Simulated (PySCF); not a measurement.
# One shape, several levels: SeF2 (SMILES F[Se]F)

Aim: a comparison of 3 runs (HF/DZP, HF/jorge-DZP-DKH) of SeF2. Input form: a Python script.

The results are computed with PySCF 2.14.0.

3 further runs of the same task are left out: 3 set aside as unsound or not needed.

## (1) The molecule

SeF2: 3 atoms, total charge 0, spin state singlet. As SMILES, `F[Se]F`. The shape comes from GFN2-xTB, which is rough for such elements, and wasn't checked as a minimum.

Bond lengths: Se1–F2 1.794 Å, Se1–F3 1.792 Å. Angles: F2–Se1–F3 94.7°.

## (2) Localised orbitals at HF/DZP (run 1)

File job.py:

```python
import numpy
from pyscf import gto, lo

molecule = gto.M(
    atom='''
Se
F 1 1.793849
F 1 1.792136 2 94.73937
''',
    verbose=4,
    basis='dzp',
    max_memory=1860,
    charge=0,
)

mf = molecule.RHF()
mf.kernel()

etot = mf.e_tot
print('E = %.10f Eh' % etot)
occ = mf.mo_coeff[:, 11:molecule.nelec[0]]
loc = lo.ibo.ibo(molecule, occ)
r1 = numpy.einsum('xij,ip,jp->px', molecule.intor('int1e_r'), loc, loc)
spread = numpy.einsum('ij,ip,jp->p', molecule.intor('int1e_r2'), loc, loc) - (r1 ** 2).sum(1)
centres = r1 * 0.529177
print('orbital  centre (A)  spread (bohr^2)')
for i, (c, s) in enumerate(zip(centres, spread), 1):
    print('%3d %9.4f %9.4f %9.4f %9.4f' % (i, *c, s))
```

The run is started by

```bash
$ OMP_NUM_THREADS=1 python job.py
```

The program printed:

```text
PySCF version 2.14.0

[... 57 lines left out ...]
converged SCF energy = -2598.59745682814
[... 1 line left out ...]
 Iterative localization: IB/P4/2x2, 7 iter; Final gradient 9.26e-11
[... 5 lines left out ...]
 15    0.0343    0.0080   -0.0082    1.1607
```

It took 1.4 s on 1 thread of Arm Neoverse V1, shared host; peak memory 0.14 GiB.

## (3) Localised orbitals at HF/jorge-DZP-DKH (run 2)

File input.py:

```python
import numpy
from pyscf import gto, lo

mol = gto.M(
    atom='''
Se
F 1 1.793849
F 1 1.792136 2 94.73937
''',
    charge=0,
    max_memory=1860,
    symmetry=True,
    spin=0,
    verbose=4,
    basis='jorge-dzp-dkh',
)

mf = mol.RHF()
mf.conv_tol = 1e-05
mf.kernel()

e_tot = mf.e_tot
print(f'total energy: {e_tot:.8f} hartree')
occ = mf.mo_coeff[:, 11:mol.nelec[0]]
loc = lo.ibo.ibo(mol, occ)
r1 = numpy.einsum('xij,ip,jp->px', mol.intor('int1e_r'), loc, loc)
spread = numpy.einsum('ij,ip,jp->p', mol.intor('int1e_r2'), loc, loc) - (r1 ** 2).sum(1)
centres = r1 * 0.529177
print('orbital  centre (A)  spread (bohr^2)')
for i, (c, s) in enumerate(zip(centres, spread), 1):
    print('%3d %9.4f %9.4f %9.4f %9.4f' % (i, *c, s))
```

The run is started by

```bash
$ OMP_NUM_THREADS=1 python input.py
```

The program printed:

```text
PySCF version 2.14.0

[... 60 lines left out ...]
converged SCF energy = -2592.13638933389
total energy: -2592.13638933 hartree
 Iterative localization: IB/P4/2x2, 7 iter; Final gradient 9.28e-11
[... 5 lines left out ...]
 15   -0.0073   -0.0327   -0.0501    4.4145
```

Run time: 1.4 s. Hardware: 1 thread of Arm Neoverse V1, shared host; peak memory 0.15 GiB.

## (4) Localised orbitals at HF/DZP (Cartesian functions) (run 3)

File input.py:

```python
import numpy
from pyscf import gto, lo

system = gto.M(
    atom='''
Se
F 1 1.793849
F 1 1.792136 2 94.73937
''',
    spin=0,
    verbose=4,
    max_memory=1860,
    basis='dzp',
    charge=0,
    cart=True,
)

myscf = system.RHF()
myscf.kernel()

etot = myscf.e_tot
print(f'total energy: {etot:.8f} hartree')
occ = myscf.mo_coeff[:, 11:system.nelec[0]]
loc = lo.ibo.ibo(system, occ)
r1 = numpy.einsum('xij,ip,jp->px', system.intor('int1e_r'), loc, loc)
spread = numpy.einsum('ij,ip,jp->p', system.intor('int1e_r2'), loc, loc) - (r1 ** 2).sum(1)
centres = r1 * 0.529177
print('orbital  centre (A)  spread (bohr^2)')
for i, (c, s) in enumerate(zip(centres, spread), 1):
    print('%3d %9.4f %9.4f %9.4f %9.4f' % (i, *c, s))
```

The run is started by

```bash
$ OMP_NUM_THREADS=1 python input.py
```

The program printed:

```text
PySCF version 2.14.0

[... 58 lines left out ...]
converged SCF energy = -2598.61394057334
total energy: -2598.61394057 hartree
 Iterative localization: IB/P4/2x2, 7 iter; Final gradient 3.49e-09
[... 5 lines left out ...]
 15    0.0027   -0.0018   -0.0033    0.4841
```

Run time: 1.4 s. Hardware: 1 thread of Arm Neoverse V1, shared host; peak memory 0.16 GiB.

## (5) The series

```tsv
run	level	SCF convergence threshold	symmetry	energy (Eh)	dipole moment (D)	HOMO energy (eV)	LUMO energy (eV)	wall time
1	HF/DZP	1e-09	no	-2598.597457	3.71	-11.16	0.87	1.4 s
2	HF/jorge-DZP-DKH	1e-05	yes	-2592.136389	3.68	-11.19	0.84	1.4 s
3	HF/DZP (Cartesian functions)	1e-09	no	-2598.613941	3.70	-11.14	0.85	1.4 s
```

## (6) Outcome

| quantity | value |
| --- | --- |
| run 3: total energy | -2598.61394 Eh |
| run 3: dipole moment | 3.70 D |
| run 3: HOMO energy | -11.14 eV |
| run 3: LUMO energy | 0.85 eV |
| run 3: HOMO–LUMO gap | 11.99 eV |

**Reading.** The dipole moment (its size) runs from 3.68 D (HF/jorge-DZP-DKH) to 3.71 D (HF/DZP). In run 2 relativity is left out where basis or elements ask for it. All runs together took 4.2 s, the longest 1.4 s.
